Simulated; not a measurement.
# Sr2MgN: the cost of one run

Program: an electronic-structure code. Level of theory: DFT PBE, scalar-relativistic, plane waves, PAW. These are calculated values, not measurements.

13 further runs of the same task are left out: 13 set aside as unsound or not needed.

### 1 The structure to begin with

The structure is triclinic, space group P1 (No. 1). Conventional cell: a = 5.954 Å, b = 7.831 Å, c = 20.853 Å, α = 90.00°, β = 90.00°, γ = 112.34°. Sr (site symmetry 1) is surrounded by 3 Mg at 3.41 to 3.62 Å and 1 N at 3.74 Å. Sr (site symmetry 1) has 3 Mg at 3.41 to 3.62 Å as nearest neighbours. Around Mg (site symmetry 1) lie 6 Sr at 3.54 to 3.62 Å and 2 Mg at 4.03 Å. Sr (site symmetry 1) has 2 N at 2.11 to 2.34 Å as nearest neighbours. Sr (site symmetry 1) has 1 N at 2.65 Å as nearest neighbours. Around Mg (site symmetry 1) lie 1 N at 2.26 Å. N (site symmetry 1) has 1 N at 1.10 Å as nearest neighbours.

Structure file:

```
CELL_PARAMETERS angstrom
5.95359 0.00000 0.00000
-2.97680 7.24355 0.00000
0.00000 0.00000 20.85257
ATOMIC_POSITIONS crystal
Sr 0.64254 0.28504 0.19182
Sr 0.35751 0.71496 0.19182
Mg 0.00003 0.00000 0.19182
Sr 0.14516 0.29031 0.32862
Sr 0.85489 0.70969 0.32862
Mg 0.50003 0.00000 0.32214
N 0.50003 0.26310 0.36698
N 0.50003 0.40356 0.36698
```

This is the geometry of the first run shown, built on a cell relaxed beforehand with the same method.

### 2 The scan

Atoms count from 1 in the order of the input.

N2 lies flat over one site of a rigid substrate while its bond length and height are varied.

First coordinate, distance N7-N8: 8 values from 1.000 to 3.000 Å. Second coordinate, height of the N2 axis above the plane of Sr4: 8 values from 0.80 to 3.60 Å.

Nothing else is relaxed. Points are written as (first, second).

### 3 Grid point (1.100 Å, 0.80 Å)

A dipole layer in the vacuum cancels the field that periodic copies would set up if the slab's two faces differ.

input.yaml reads:

```yaml
crystal:
  lattice:
    - [5.9535918788, 0.0, 0.0]
    - [-2.9767959394, 7.2435475749, 0.0]
    - [0.0, 0.0, 20.8525683025]
  atoms:
    - { symbol: Sr, position: [0.6425444571, 0.2850374122, 0.191822894] }
    - { symbol: Sr, position: [0.3575070448, 0.7149625878, 0.191822894] }
    - { symbol: Mg, position: [2.57509e-05, 0.0, 0.191822894] }
    - { symbol: Sr, position: [0.145157131, 0.2903139551, 0.3286198709] }
    - { symbol: Sr, position: [0.8548943709, 0.7096860449, 0.3286198709] }
    - { symbol: Mg, position: [0.500025751, 0.0, 0.3221405188] }
    - { symbol: "N", position: [0.500025751, 0.2631029303, 0.3669844497] }
    - { symbol: "N", position: [0.500025751, 0.4035637364, 0.3669844497] }
basis:
  ecutwfc: 420
kpoints:
  mp_grid: { grid: [5, 4, 1] }
hamiltonian:
  xc: pbe
scf:
  occupations: { method: gaussian, width: 0.1 }
output:
  forces: true
  eigenvalues: true
efield:
  axis: 3
  dipole_correction: true
  ramp_width: 0.04
```

On the command line:

```
$ dft run input.yaml --threads 1 --pin off --max-ram 3072MiB --backend cpu --events-out ev --progress --plain --runs-dir out
```

What time and memory should one allow on 1 thread of Intel Xeon 6975P-C (Granite Rapids), shared host?

About 24 s, with a peak of 0.91 GiB.
